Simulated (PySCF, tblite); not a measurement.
# C₅H₈O₂SeSi: geometry, infrared bands and NMR shifts

What infrared bands and NMR shifts should C₅H₈O₂SeSi (`O=CC[C@@H]1C=CO[SiH2][Se]1`) show?

The runs use tblite 0.8.0 and PySCF 2.14.0, with density-fitted response routines of our own; the level of theory stands in each step. All values are computed, except where a source is named. Atoms count from 0, in the outputs and in this text.

## (1) The starting structure

17 atoms, charge 0, multiplicity 1; geometry from: force field or distance geometry start.

Bonds of the start (Å): O0–C1 1.22, C1–C2 1.49, C2–C3 1.49, C3–C4 1.50, C4–C5 1.29, C5–O6 1.42, O6–Si7 1.74, Si7–Se8 2.32, Se8–C3 1.97, C1–H9 1.09, C2–H10 1.12, C2–H11 1.11, C3–H12 1.09, C4–H13 1.09, C5–H14 1.12, Si7–H15 1.46, Si7–H16 1.47.

## (2) Geometry optimisation with GFN2-xTB

What the job is given:

```
{"job": {"kind": "relax", "xc": "GFN2-xTB", "basis": "xTB"}, "charge": 0, "multiplicity": 1}
O     -2.826800    -0.260600     0.726600
C     -2.495400     0.439300    -0.218900
C     -1.200500     0.267400    -0.938300
C     -0.426600    -0.860800    -0.355100
C     -0.089500    -0.682800     1.091100
C      0.765900     0.139000     1.595800
O      1.567800     1.034400     0.846800
Si     2.610300     0.418600    -0.409500
Se     1.187500    -1.081200    -1.470800
H     -3.200800     1.221100    -0.501000
H     -0.593200     1.197400    -0.835300
H     -1.342200     0.056900    -2.020000
H     -0.918100    -1.834100    -0.410300
H     -0.625500    -1.328400     1.779200
H      0.867100     0.132400     2.706400
H      3.773500    -0.287600     0.109400
H      2.939400     1.441000    -1.407100
```

Run with:

```console
> OMP_NUM_THREADS=1 python probes_run.py task.json out
```

The driver reads the jobs from task.json and runs them one after another.

Output:

```text
step      E/eV     max force
  0    -757.35880    3.136
  1    -757.51730    2.670
  2    -757.66489    1.119
  3    -757.73632    1.908
  4    -757.79563    0.830
  5    -757.85417    0.634
  6    -757.88958    0.441
  7    -757.91228    0.424
  8    -757.93496    0.307
  9    -757.94797    0.285
 10    -757.95605    0.200
 11    -757.96129    0.181
 12    -757.96600    0.170
 13    -757.96988    0.145
 14    -757.97248    0.091
 15    -757.97408    0.094
 16    -757.97538    0.093
 17    -757.97667    0.092
 18    -757.97785    0.091
 19    -757.97887    0.091
 20    -757.97994    0.099
 21    -757.98130    0.113
 22    -757.98298    0.132
 23    -757.98458    0.111
 24    -757.98573    0.066
 25    -757.98664    0.071
 26    -757.98779    0.104
 27    -757.98940    0.124
 28    -757.99112    0.109
 29    -757.99244    0.088
 30    -757.99336    0.087
 31    -757.99424    0.089
 32    -757.99531    0.108
 33    -757.99658    0.098
 34    -757.99798    0.097
 35    -757.99959    0.103
 36    -758.00156    0.129
 37    -758.00386    0.146
 38    -758.00629    0.123
 39    -758.00866    0.103
 40    -758.01080    0.102
 41    -758.01261    0.112
 42    -758.01383    0.080
 43    -758.01461    0.063
 44    -758.01525    0.071
 45    -758.01582    0.056
 46    -758.01628    0.053
 47    -758.01657    0.042
 48    -758.01681    0.040
 49    -758.01698    0.032
 50    -758.01715    0.022
 51    -758.01722    0.020
 52    -758.01732    0.018
 53    -758.01737    0.015
 54    -758.01743    0.018
 55    -758.01748    0.019
 56    -758.01752    0.016
 57    -758.01755    0.012
 58    -758.01758    0.013
 59    -758.01760    0.011
 60    -758.01761    0.008
```

Hardware: 1 thread of Arm Neoverse V2, shared host.

Relaxation path: (not every step is listed)

```csv
step,energy from step 0 (eV),largest force (eV/Å)
0,0.0000,3.1362
1,-0.1585,2.6704
2,-0.3061,1.1192
3,-0.3775,1.9078
4,-0.4368,0.8304
5,-0.4954,0.6341
6,-0.5308,0.4408
7,-0.5535,0.4240
8,-0.5762,0.3068
12,-0.6072,0.1696
16,-0.6166,0.0933
20,-0.6211,0.0989
24,-0.6269,0.0658
28,-0.6323,0.1094
32,-0.6365,0.1078
36,-0.6428,0.1293
40,-0.6520,0.1025
44,-0.6565,0.0708
48,-0.6580,0.0396
52,-0.6585,0.0184
55,-0.6587,0.0187
56,-0.6587,0.0159
57,-0.6588,0.0124
58,-0.6588,0.0128
59,-0.6588,0.0114
60,-0.6588,0.0080
```

Distances of close pairs at the start and the end, largest changes first:

```
   bond  before (Å)  after (Å)  change (Å)
 O6–Si7       1.745      1.628      -0.117
  C5–O6       1.416      1.351      -0.065
Si7–Se8       2.324      2.270      -0.054
 C3–Se8       1.975      2.024      +0.049
  C2–C3       1.487      1.526      +0.039
  C4–C5       1.289      1.328      +0.039
 C5–H14       1.115      1.083      -0.033
  O0–C1       1.222      1.197      -0.025
```

The final coordinates are the input of the step that follows.

## (3) Harmonic vibrations with GFN2-xTB

What the job is given:

```
{"job": {"kind": "ir", "xc": "GFN2-xTB", "basis": "xTB"}, "charge": 0, "multiplicity": 1}
O     -2.984497    -0.178070     0.536793
C     -2.459060     0.483050    -0.311217
C     -1.081635     0.271817    -0.873259
C     -0.389569    -0.944236    -0.263206
C     -0.082511    -0.764378     1.182209
C      0.853650     0.047041     1.660028
O      1.685673     0.793898     0.901449
Si     2.431234     0.394871    -0.489725
Se     1.275940    -1.368517    -1.331852
H     -2.980701     1.346288    -0.772489
H     -0.506358     1.184112    -0.691992
H     -1.174358     0.156297    -1.957888
H     -1.021633    -1.824781    -0.402467
H     -0.689779    -1.318651     1.878875
H      1.029710     0.166774     2.721392
H      3.791180    -0.042519    -0.214830
H      2.295718     1.609035    -1.282808
```

Output:

```text
mode    cm-1     km/mol
  1      42.5      4.27
  2      74.5      1.80
  3      94.6      7.26
  4     141.6     11.07
  5     160.2      3.03
  6     188.6      1.63
  7     219.8      0.15
  8     277.6      4.34
  9     345.1      1.36
 10     384.9     35.29
 11     482.4     27.42
 12     500.9      6.94
 13     519.1     18.30
 14     576.7     53.53
 15     665.5     47.54
 16     682.8    207.86
 17     714.6     19.54
 18     747.4    277.18
 19     782.0    161.01
 20     787.3     10.59
 21     801.1     22.11
 22     864.5      1.28
 23     906.6      6.26
 24     963.2     13.38
 25    1004.4     14.67
 26    1071.8     79.98
 27    1124.2      4.44
 28    1140.7     49.01
 29    1167.0     26.67
 30    1245.8     48.12
 31    1261.7     39.47
 32    1297.9     60.98
 33    1323.1     14.11
 34    1373.4     27.62
 35    1414.0     16.54
 36    1677.0     58.96
 37    1795.2    285.48
 38    2303.6    293.63
 39    2319.3    187.63
 40    2747.6    150.57
 41    2941.4      3.69
 42    2952.9      6.10
 43    2963.9      7.97
 44    3045.0     25.85
 45    3108.0      8.78
```

Hardware: 1 thread of Arm Neoverse V2, shared host.

The strongest bands and the atoms that carry them (share of the mass-weighted mode):

```
cm⁻¹  km/mol                                  atoms
 683   207.9                     H16 26 %, H15 23 %
 747   277.2  O6 27 %, Si7 16 %, H15 15 %, H16 13 %
 782   161.0           H16 43 %, H15 26 %, Si7 11 %
1072    80.0              C3 23 %, C2 17 %, O6 13 %
1795   285.5                       C1 59 %, O0 39 %
2304   293.6                               H16 86 %
2319   187.6                     H15 87 %, H16 10 %
2748   150.6                                H9 94 %
```

## (4) NMR shieldings: PBE0/pcSseg-1

Settings changed since step 3:

```diff
@@ -1,2 +1,2 @@
-{"job": {"kind": "ir", "xc": "GFN2-xTB", "basis": "xTB"}, "charge": 0, "multiplicity": 1}
+{"job": {"kind": "nmr", "xc": "PBE0", "basis": "pcSseg-1"}, "charge": 0, "multiplicity": 1}
 O     -2.984497    -0.178070     0.536793
```

Method: GIAO PBE0/pcSseg-1 NMR shielding, non-relativistic, gas phase.

Output:

```text
coarse grid: 69784 points
cycle   1  E = -3035.5811352927  dE =  4.973e-01  |g| = 1.135e+00  |ddm| = 4.062e+00
cycle   2  E = -3035.1400080889  dE =  4.411e-01  |g| = 1.815e+00  |ddm| = 2.528e+00
cycle   3  E = -3035.7370279079  dE = -5.970e-01  |g| = 3.514e-01  |ddm| = 2.091e+00
cycle   4  E = -3035.7572572746  dE = -2.023e-02  |g| = 1.202e-01  |ddm| = 3.141e-01
cycle   5  E = -3035.7596218049  dE = -2.365e-03  |g| = 3.698e-02  |ddm| = 1.087e-01
cycle   6  E = -3035.7598565630  dE = -2.348e-04  |g| = 9.441e-03  |ddm| = 3.496e-02
cycle   7  E = -3035.7598757347  dE = -1.917e-05  |g| = 2.964e-03  |ddm| = 1.026e-02
cycle   8  E = -3035.7598771849  dE = -1.450e-06  |g| = 1.244e-03  |ddm| = 2.981e-03
final grid: 146432 points
cycle   9  E = -3035.7598627398  dE =  8.294e-07  |g| = 2.371e-03  |ddm| = 4.039e-03
cycle  10  E = -3035.7598589419  dE =  3.798e-06  |g| = 4.741e-03  |ddm| = 5.948e-03
cycle  11  E = -3035.7598640254  dE = -5.083e-06  |g| = 2.166e-04  |ddm| = 4.036e-03
cycle  12  E = -3035.7598640352  dE = -9.815e-09  |g| = 2.869e-05  |ddm| = 1.717e-04
cycle  13  E = -3035.7598640353  dE = -1.551e-10  |g| = 1.117e-05  |ddm| = 3.446e-05
converged SCF energy = -3035.7598640353

GIAO shielding tensors (ppm)
atom      isotropic    diamagn.    paramagn.     s11        s22        s33       span
  0 O     -352.533     401.822    -754.355   -983.066   -450.155    375.621   1358.686
  1 C      -17.677     245.803    -263.480   -113.597    -33.980     94.546    208.143
  2 C      126.166     254.291    -128.125     84.636    117.832    176.030     91.394
  3 C      148.235     248.292    -100.056    128.734    146.434    169.539     40.805
  4 C       65.829     258.218    -192.389    -41.168     83.363    155.291    196.459
  5 C       37.140     247.470    -210.330    -66.640     68.391    109.670    176.310
  6 O      229.036     398.167    -169.130    106.639    204.891    375.578    268.939
  7 Si     356.352     879.103    -522.751    311.146    352.471    405.439     94.292
  8 Se    1843.245    3001.862   -1158.618   1193.855   1833.613   2502.267   1308.412
  9 H       21.827      26.034      -4.207     19.154     19.830     26.497      7.342
 10 H       28.425      33.064      -4.639     24.473     27.541     33.260      8.787
 11 H       28.484      31.737      -3.252     24.187     27.184     34.082      9.896
 12 H       28.015      32.887      -4.872     22.849     26.410     34.788     11.939
 13 H       25.708      32.615      -6.906     22.862     25.666     28.598      5.736
 14 H       25.222      29.055      -3.834     20.881     26.558     28.227      7.345
 15 H       25.664      27.354      -1.690     21.585     23.200     32.208     10.623
 16 H       25.696      28.923      -3.227     21.827     23.449     31.812      9.985
```

Run time: 55 s. Hardware: 1 thread of Arm Neoverse V2, shared host; peak memory 1.1 GiB.

The references, computed at this level on geometries of the same kind, shield at (ppm): 1H TMS 31.72, 13C TMS 186.9, 29Si TMS 349.2, 17O H2O 336.1, 77Se Me2Se 1758. Their shielding less the atom's gives the shift. The references are single molecules in the gas phase, so shifts against H2O, NH3, PH3, H3PO4 or CFCl3 are not on the usual liquid scales and can be off by tens of ppm.

```
atoms                                                  environment  σ (ppm)  δ (ppm)
   C1                                     aldehyde carbonyl carbon    -17.7    204.6
   C5                                 alkene carbon bearing oxygen     37.1    149.8
   C4                β carbon of an enol-ether or enamine type C=C     65.8    121.1
   C2                                      sp3 CH2 α to a carbonyl    126.2     60.8
   C3                                  allylic sp3 CH bonded to Se    148.2     38.7
   H9                      hydrogen on an aldehyde carbonyl carbon    21.83     9.89
  H14                  hydrogen on an alkene carbon bearing oxygen    25.22     6.50
  H15  hydrogen on a silicon bonded to O, Se, in a 6-membered ring    25.66     6.05
  H16  hydrogen on a silicon bonded to O, Se, in a 6-membered ring    25.70     6.02
  H13  hydrogen on a β carbon of an enol-ether or enamine type C=C    25.71     6.01
  H12                   hydrogen on an allylic sp3 CH bonded to Se    28.02     3.70
  H10                       hydrogen on an sp3 CH2 α to a carbonyl    28.42     3.29
  H11                       hydrogen on an sp3 CH2 α to a carbonyl    28.48     3.23
   O0                                              aldehyde oxygen   -352.5    688.6
   O6                 oxygen bonded to C, Si, in a 6-membered ring    229.0    107.0
  Si7           silicon bonded to O, Se, 2 H, in a 6-membered ring    356.4     -7.2
  Se8               selenium bonded to C, Si, in a 6-membered ring     1843      -85
```

The run also stored atomic charges by several schemes (e):

| atoms | Mulliken | IAO | Hirshfeld | ESP fit |
| --- | --- | --- | --- | --- |
| O0 | -0.35 | -0.39 | -0.21 | -0.49 |
| C1 | 0.26 | 0.27 | 0.14 | 0.60 |
| C2 | -0.20 | -0.31 | -0.08 | -0.23 |
| C3 | -0.37 | -0.19 | -0.03 | 0.07 |
| C4 | -0.14 | -0.23 | -0.09 | -0.57 |
| C5 | 0.23 | 0.05 | 0.03 | 0.14 |
| O6 | -0.60 | -0.59 | -0.20 | -0.34 |
| Si7 | 0.85 | 0.88 | 0.36 | 0.57 |
| Se8 | -0.31 | -0.16 | -0.07 | -0.27 |

Mayer bond orders: O0–C1 2.04, C1–C2 0.99, C2–C3 0.94, C3–C4 1.00, C4–C5 1.85, C5–O6 0.95, O6–Si7 0.90, Si7–Se8 0.96, Se8–C3 1.01.

Ring of atoms C3, C4, C5, O6, Si7, Se8: NICS(0) -2.5, NICS(1) -2.2, NICS(1)zz -1.0 ppm (means of both faces).

## (5) Results

```
                                 quantity                                               value
strongest single infrared mode (GFN2-xTB)                               2304 cm⁻¹, 294 km/mol
             zero-point energy (GFN2-xTB)                                       73.2 kcal/mol
   13C shifts against TMS (PBE0/pcSseg-1)                 204.6, 149.8, 121.1, 60.8, 38.7 ppm
    1H shifts against TMS (PBE0/pcSseg-1)  9.89, 6.50, 6.05, 6.02, 6.01, 3.70, 3.29, 3.23 ppm
   17O shifts against H2O (PBE0/pcSseg-1)                                    688.6, 107.0 ppm
  29Si shifts against TMS (PBE0/pcSseg-1)                                            -7.2 ppm
77Se shifts against Me2Se (PBE0/pcSseg-1)                                             -85 ppm
```

What this shows: Over 60 steps the energy fell by 0.659 eV; of the close pairs, O6–Si7 changed most, 1.745 to 1.628 Å. All 45 modes are real, so the xTB geometry is a minimum. The strongest single mode, at 2304 cm⁻¹, moves mainly H16. Unscaled tight-binding wavenumbers are off by several per cent, some by more. Its intensities can rank the bands wrongly. The most deshielded carbon is C1 (aldehyde carbonyl carbon), at 204.6 ppm: the double bond to the heteroatom, with no lone-pair donor beside it, deshields it most. The most deshielded hydrogen is H9 (hydrogen on an aldehyde carbonyl carbon), at 9.89 ppm: the formyl region, downfield of aromatic protons. Spin-orbit coupling is left out, which matters for shieldings and couplings at and beside the heavy atoms.
